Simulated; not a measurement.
**SiF2 (SMILES F[Si]F) at BHLYP/STO-3G**

Aim: the electronic atomisation energy of SiF2 at BHLYP/STO-3G, from 3 runs. 

The calculation is run with an electronic-structure code.

41 further runs of the same task are left out: 3 that didn't finish, 38 set aside as unsound or not needed.

### 1 The structure to begin with

SiF2 has 3 atoms, charge 0, and is taken as a singlet. SMILES: `F[Si]F`. The shape is that of a PBE0-D4/def2-TZVP optimisation.

Bond lengths: F1–Si2 1.602 Å, Si2–F3 1.602 Å. Angles: F1–Si2–F3 100.6°.

### 2 The energy at BHLYP/STO-3G

input.yaml

```yaml
crystal:
  periodic: [false, false, false]
  atoms:
    - symbol: F
      position_ang: [0.166300, 1.246800, 0.229400]
    - symbol: Si
      position_ang: [-0.594900, -0.046400, -0.330100]
    - symbol: F
      position_ang: [0.428600, -1.200400, 0.100700]
basis:
  gaussian: {orbitals: STO-3G}
hamiltonian: {xc: {name: BHLYP}}
accuracy: high
```

Run with:

```
$ dft run input.yaml --threads 1 --pin off --max-ram 2610MiB --events-out events.jsonl --progress --plain --runs-dir runs
```

The log of the run:

```text
Warning: RAYON_NUM_THREADS=1 ignored (pool sized by the plan → 1); use --threads N
Functional definition: BHLYP
  name "BHLYP"
  parameter a = 0.5
  exchange = (1 - a)*b88_x + a*exact_x
  correlation = lyp_c
337 factors; integrals over basis functions are off by at most 2.4e-8 eV
mean field evaluation 1: about -13137.6628 eV, gradient 2.1e1 eV
mean field evaluation 2: about -13138.3047 eV, gradient 2.0e1 eV
mean field evaluation 4: about -13139.7278 eV, gradient 6.0e-2 eV
mean field evaluation 8: about -13139.7581 eV, gradient 6.9e-4 eV
mean field evaluation 16: about -13139.7581 eV, gradient 1.0e-8 eV
mean field -13139.75809748 eV, -482.8772036346 hartree, gradient 9.8e-9 eV, S^2 0.000000; 0 other end points of the search recorded, 0 dependent functions left out
reference -13139.75811101 eV, -482.8772041318 hartree; 16, 16 occupied and 3, 3 virtual orbitals, 337 factors
Total energy: -13139.75811101 eV, -482.8772041318 hartree
```

Run time: 0.78 s. Hardware: 1 thread of Arm Neoverse V1, shared host.

### 3 The F atom, same level

job.yaml

```yaml
crystal:
  periodic: [false, false, false]
  atoms:
    - {symbol: F, position_ang: [0.000000, 0.000000, 0.000000]}
basis:
  gaussian:
    orbitals: STO-3G
accuracy: high
magnetization:
  spin_polarized: true
  initial_magnetization: 1
hamiltonian:
  xc: {name: BHLYP}
```

Run the same way, it converges to -98.27228 Eh (log not shown).

### 4 The Si atom

job.yaml

```yaml
basis:
  gaussian:
    orbitals: STO-3G
crystal:
  periodic: [false, false, false]
  atoms:
    - symbol: Si
      position_ang: [0.000000, 0.000000, 0.000000]
magnetization:
  spin_polarized: true
  initial_magnetization: 2
hamiltonian:
  xc: {name: BHLYP}
accuracy: high
```

Run the same way, it converges to -285.95554 Eh (log not shown).

### 5 What came out

Level: BHLYP/STO-3G.

| quantity | value |
| --- | --- |
| molecule: total energy | -482.87720 Eh |
| F atom: total energy | -98.27228 Eh |
| F atom: ⟨S²⟩ | 0.750 |
| Si atom: total energy | -285.95554 Eh |
| Si atom: ⟨S²⟩ | 2.000 |
| electronic atomisation energy | 10.262 eV |

What this shows: Taking the molecule apart into free atoms costs 10.26 eV (237 kcal/mol), before zero-point energy and without spin-orbit coupling. In a minimal basis such a difference can be off by several eV, whatever the method.
